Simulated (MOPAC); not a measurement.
# C2H8AlNO2 (SMILES CO[CH](O)[AlH][NH2]): PM6-D3, part 2 of 2

MOPAC 23.2.5.

## Step 3: The distorted shape

The input, c2h8alno2.mop:

```
1SCF STATIC PM6-D3 AUX(PRECISION=6) THREADS=1
job C2H8AlNO2

C     0.000000  0    0.000000  0    0.000000  0   0   0   0
O     1.462008  1    0.000000  0    0.000000  0   1   0   0
C     1.378977  1  110.834160  1    0.000000  0   2   1   0
O     1.530767  1  115.530110  1  -74.191600  1   3   2   1
Al    1.984290  1  113.159110  1  162.907700  1   3   2   1
N     1.856492  1  119.521080  1   56.831590  1   5   3   2
H     1.160757  1  104.051970  1 -178.710700  1   1   2   3
H     0.999809  1  110.829810  1 -114.267920  1   1   7   2
H     1.166985  1  118.744880  1  127.644880  1   1   8   7
H     1.178670  1  115.797020  1   35.461690  1   3   2   1
H     1.159021  1   94.780930  1 -168.746790  1   4   3  10
H     1.589227  1  122.221080  1  179.374020  1   5   6   3
H     1.107979  1  109.621410  1   -0.613870  1   6   5  12
H     1.016954  1  102.660850  1  118.325560  1   6  13   5
```

The run is started by

```bash
$ mopac c2h8alno2.mop
```

c2h8alno2.out:

```text
MOPAC v23.2.5
PM6-D3 CALCULATION RESULTS

 *  PM6-D3     - CORRECT DISPERSION USING D3 METHOD
 *  STATIC     - CALCULATE STATIC FIELD POLARIZABILITIES
 *  1SCF       - DO 1 SCF AND THEN STOP
 *  THREADS=1  - MULTI-THREADING NOT USED
 *  AUX        - OUTPUT AUXILIARY INFORMATION
1SCF STATIC PM6-D3 AUX(PRECISION=6) THREADS=1
 job C2H8AlNO2

  ATOM    CHEMICAL      BOND LENGTH      BOND ANGLE     TWIST ANGLE
 NUMBER    SYMBOL       (ANGSTROMS)      (DEGREES)       (DEGREES)
   (I)                     NA:I           NB:NA:I       NC:NB:NA:I       NA    NB    NC
     1       C          0.00000000       0.0000000       0.0000000        0     0     0
     2       O          1.46200800  *    0.0000000       0.0000000        1     0     0
     3       C          1.37897700  *  110.8341600  *    0.0000000        2     1     0
     4       O          1.53076700  *  115.5301100  *  -74.1916000  *     3     2     1
     5      Al          1.98429000  *  113.1591100  *  162.9077000  *     3     2     1
     6       N          1.85649200  *  119.5210800  *   56.8315900  *     5     3     2
     7       H          1.16075700  *  104.0519700  * -178.7107000  *     1     2     3
     8       H          0.99980900  *  110.8298100  * -114.2679200  *     1     7     2
     9       H          1.16698500  *  118.7448800  *  127.6448800  *     1     8     7
    10       H          1.17867000  *  115.7970200  *   35.4616900  *     3     2     1
    11       H          1.15902100  *   94.7809300  * -168.7467900  *     4     3    10
    12       H          1.58922700  *  122.2210800  *  179.3740200  *     5     6     3
    13       H          1.10797900  *  109.6214100  *   -0.6138700  *     6     5    12
    14       H          1.01695400  *  102.6608500  *  118.3255600  *     6    13     5

          CARTESIAN COORDINATES

    NO.       ATOM           X           Y           Z

     1         C          0.0000      0.0000      0.0000
     2         O          1.4620      0.0000      0.0000
     3         C          1.9525      1.2888      0.0000
     4         O          1.8354      2.0392     -1.3291
     5        Al          3.8598      1.3980      0.5362
     6         N          5.1321      0.4293     -0.4070
     7         H         -0.2818     -1.1257      0.0253
     8         H         -0.2863      0.4572      0.8418
     9         H         -0.3254      0.4549     -1.0242
    10         H          1.3271      2.0756      0.6157
    11         H          2.2497      1.1666     -1.9695
    12         H          4.2406      2.3109      1.7801
    13         H          6.1349      0.6093      0.0285
    14         H          5.2346      0.7811     -1.3556

           Empirical Formula: C2 H8 N O2 Al  =    14 atoms

      MOLECULAR POINT GROUP   :   C1

      RHF CALCULATION, NO. OF DOUBLY OCCUPIED LEVELS = 18

 -------------------------------------------------------------------------------
 1SCF STATIC PM6-D3 AUX(PRECISION=6) THREADS=1
 job C2H8AlNO2

     1SCF WAS SPECIFIED, SO BFGS WAS NOT USED
     SCF FIELD WAS ACHIEVED

                              PM6-D3 CALCULATION

          FINAL HEAT OF FORMATION =        -41.46274 KCAL/MOL =    -173.48012 KJ/MOL

          COSMO AREA              =        149.39 SQUARE ANGSTROMS
          COSMO VOLUME            =        142.50 CUBIC ANGSTROMS

          IONIZATION POTENTIAL    =          9.603423 EV
          HOMO LUMO ENERGIES (EV) =         -9.603  0.960
          NO. OF FILLED LEVELS    =         18
          MOLECULAR WEIGHT        =        105.0722         POINT GROUP:  C1

          MOLECULAR DIMENSIONS (Angstroms)

            Atom       Atom       Distance
            H    13    H     7     6.64714
            H    12    H    11     3.79390
            O     4    H     7     2.68173

          SCF CALCULATIONS        =          1

          WALL-CLOCK TIME         =      0.023 SECONDS
          COMPUTATION TIME        =      0.020 SECONDS

  ATOM    CHEMICAL      BOND LENGTH      BOND ANGLE     TWIST ANGLE
 NUMBER    SYMBOL       (ANGSTROMS)      (DEGREES)       (DEGREES)
   (I)                     NA:I           NB:NA:I       NC:NB:NA:I       NA    NB    NC
     1       C          0.00000000       0.0000000       0.0000000        0     0     0
     2       O          1.46200800  *    0.0000000       0.0000000        1     0     0
     3       C          1.37897700  *  110.8341600  *    0.0000000        2     1     0
     4       O          1.53076700  *  115.5301100  *  -74.1916000  *     3     2     1
     5      Al          1.98429000  *  113.1591100  *  162.9077000  *     3     2     1
     6       N          1.85649200  *  119.5210800  *   56.8315900  *     5     3     2
     7       H          1.16075700  *  104.0519700  * -178.7107000  *     1     2     3
     8       H          0.99980900  *  110.8298100  * -114.2679200  *     1     7     2
     9       H          1.16698500  *  118.7448800  *  127.6448800  *     1     8     7
    10       H          1.17867000  *  115.7970200  *   35.4616900  *     3     2     1
    11       H          1.15902100  *   94.7809300  * -168.7467900  *     4     3    10
    12       H          1.58922700  *  122.2210800  *  179.3740200  *     5     6     3
    13       H          1.10797900  *  109.6214100  *   -0.6138700  *     6     5    12
    14       H          1.01695400  *  102.6608500  *  118.3255600  *     6    13     5

                             CARTESIAN COORDINATES

   1    C        0.000000000     0.000000000     0.000000000
   2    O        1.462008000     0.000000000     0.000000000
   3    C        1.952460816     1.288810926     0.000000000
   4    O        1.835414756     2.039246318    -1.329057768
   5   Al        3.859807491     1.397966355     0.536209432
   6    N        5.132073223     0.429291499    -0.406961538
   7    H       -0.281834005    -1.125737306     0.025336214
   8    H       -0.286252613     0.457196040     0.841813079
   9    H       -0.325376596     0.454881938    -1.024239466
  10    H        1.327056049     2.075630857     0.615667315
  11    H        2.249709094     1.166612116    -1.969525900
  12    H        4.240561928     2.310934696     1.780057222
  13    H        6.134866565     0.609317400     0.028484960
  14    H        5.234564597     0.781120395    -1.355596022

           Empirical Formula: C2 H8 N O2 Al  =    14 atoms

      MOLECULAR POINT GROUP   :   C1

                  EIGENVALUES
 -30.10032 -29.12107 -27.15611 -24.76102 -21.95623 -17.40159 -16.11429 -15.85150
 -15.62099 -14.65865 -14.20332 -13.76350 -12.89736 -12.35477 -11.43122 -10.21566
  -9.93172  -9.60342   0.95971   1.89687   2.76213   2.98205   4.10593   4.28877
   4.45929   4.90934   5.13481   5.32780   5.51970   6.25010   6.37586   6.71896
 100.86729 100.88977 101.21842 102.65594 102.70362

              NET ATOMIC CHARGES AND DIPOLE CONTRIBUTIONS

  ATOM NO.   TYPE          CHARGE      No. of ELECS.   s-Pop       p-Pop       d-Pop
    1          C          -0.208261        4.2083     1.11506     3.09320
    2          O          -0.396196        6.3962     1.84945     4.54675
    3          C           0.036695        3.9633     1.17979     2.78352
    4          O          -0.596863        6.5969     1.91079     4.68608
    5         Al           0.624562        2.3754     0.98567     1.34141     0.04837
    6          N          -0.683089        5.6831     1.65558     4.02751
    7          H           0.154852        0.8451     0.84515
    8          H           0.122673        0.8773     0.87733
    9          H           0.156368        0.8436     0.84363
   10          H           0.124698        0.8753     0.87530
   11          H           0.324906        0.6751     0.67509
   12          H          -0.094431        1.0944     1.09443
   13          H           0.216806        0.7832     0.78319
   14          H           0.217282        0.7827     0.78272
 DIPOLE           X         Y         Z       TOTAL
 POINT-CHG.     0.652     0.405     1.602     1.777
 HYBRID         0.111     0.429    -0.848     0.957
 SUM            0.763     0.835     0.754     1.359

          ATOMIC ORBITAL ELECTRON POPULATIONS

     Atom    s        px        py        pz      x^2-y^2     xz        z^2       yz        xy
    1  C   1.11506   0.80638   1.15497   1.13185
    2  O   1.84945   1.27682   1.35835   1.91157
    3  C   1.17979   1.13632   0.81575   0.83145
    4  O   1.91079   1.88997   1.43662   1.35949
    5 Al   0.98567   0.57951   0.29108   0.47081   0.01235   0.01174   0.00758   0.00766   0.00905
    6  N   1.65558   1.24285   1.58263   1.20202
    7  H   0.84515
    8  H   0.87733
    9  H   0.84363
   10  H   0.87530
   11  H   0.67509
   12  H   1.09443
   13  H   0.78319
   14  H   0.78272

    THE F-F METHOD IS PERFORMED USING BOTH AN ENERGY
    AND DIPOLE MOMENT EXPANSION.  THESE RESULTS ARE
    LISTED BELOW AS "H.o.F." AND "Dipole", RESPECTIVELY.

          MOLECULAR WEIGHT =  105.07

          ROTATIONAL CONSTANTS IN CM(-1)

          A =    0.16182099   B =    0.04926110   C =    0.04535588

           PRINCIPAL MOMENTS OF INERTIA IN UNITS OF 10**(-40)*GRAM-CM**2

          A =      172.9859   B =      568.2527   C =      617.1803

 ROTATION MATRIX FOR ORIENTATION OF MOLECULE:

         0.987345   -0.080890   -0.136407
         0.142737    0.828108    0.542091
         0.069110   -0.554701    0.829175

          CARTESIAN COORDINATES

    NO.       ATOM         X         Y         Z

     1         C       -2.6685   -0.6405   -0.0504
     2         O       -1.2250   -0.7588   -0.2498
     3         C       -0.5568    0.2688    0.3819
     4         O       -0.6571    1.6370   -0.2973
     5        Al        1.3790   -0.0925    0.6255
     6         N        2.4318   -0.4744   -0.8552
     7         H       -3.1057   -1.5640   -0.6012
     8         H       -2.8277   -0.7057    0.9345
     9         H       -2.9956    0.3307   -0.6087
    10         H       -1.0194    0.6295    1.4043
    11         H       -0.4169    1.2361   -1.3579
    12         H        1.9713   -0.0572    2.0999
    13         H        3.4777   -0.6480   -0.5333
    14         H        2.5176    0.3349   -1.4650

 ENERGY OF "REORIENTED" SYSTEM WITHOUT FIELD:      -41.46274 Kcal/mol

 APPLIED ELECTRIC FIELD MAGNITUDE:         0.10284 VOLTS PER ANGSTROM
    Step  1 of 36 done (+X)
    Step  2 of 36 done (-X)
    Step  3 of 36 done (+2X)
    Step  4 of 36 done (-2X)
    Step  5 of 36 done (+Y)
    Step  6 of 36 done (-Y)
    Step  7 of 36 done (+2Y)
    Step  8 of 36 done (-2Y)
    Step  9 of 36 done (+Y+X)

                     H.o.F.         Dipole

     X             -0.374307      -0.374260
     Y             -0.082534      -0.082571
     X             -0.350429      -0.350255

 MAGNITUDE:         0.519344       0.519199  (A.U.)
                    1.320040       1.319671  (DEBYE)

 Polarizability Tensor from Heat of Formation:

                     1          2          3
 ------------------------------------------
          1  71.177785
          2  -1.815057  57.711409
          3  -0.088753   2.105447  62.063267

    ROOT NO.    1           2           3

            56.67082    62.84885    71.43279

         1   0.11367     0.08653    -0.98974
         2   0.92611     0.35147     0.13709
         3  -0.35972     0.93219     0.04018

 Polarizability Tensor from Dipole Moment:

                     1          2          3
 ------------------------------------------
          1  71.136000
          2  -1.830294  57.690870
          3  -0.144325   2.075227  62.005185

    ROOT NO.    1           2           3

            56.66658    62.76556    71.39992

         1   0.11370     0.09223    -0.98922
         2   0.92705     0.34822     0.13902
         3  -0.35729     0.93287     0.04591

 Average Polarizability from:     H.o.F         Dipole
                               63.650820      63.610685  A.U.
                                9.431779       9.425831  ANG.**3
                            1.886305D-23   1.885115D-23  ESU

 *                    *
 * JOB ENDED NORMALLY *
 *                    *

 TOTAL JOB TIME:             0.22 SECONDS

 == MOPAC DONE ==
```

Run time: 0.24 s. Hardware: 1 thread of Arm Neoverse N1, shared host.

## Step 4: Results

This closing draws on all 2 parts.

Level: PM6-D3.

| quantity | value |
| --- | --- |
| first shape: dipole moment | 1.80 D |
| first shape: HOMO energy | -9.64 eV |
| first shape: LUMO energy | 0.85 eV |
| first shape: HOMO–LUMO gap | 10.48 eV |
| first shape: heat of formation | -56.0 kcal/mol |
| distorted shape: dipole moment | 1.36 D |
| distorted shape: HOMO energy | -9.60 eV |
| distorted shape: LUMO energy | 0.96 eV |
| distorted shape: HOMO–LUMO gap | 10.56 eV |
| distorted shape: heat of formation | -41.5 kcal/mol |
| energy change with the atoms displaced | 0.630 eV |

With the atoms displaced the energy rises by 0.63 eV (60.8 kJ/mol). The first shape isn't relaxed at this level, so the change isn't measured from a minimum.
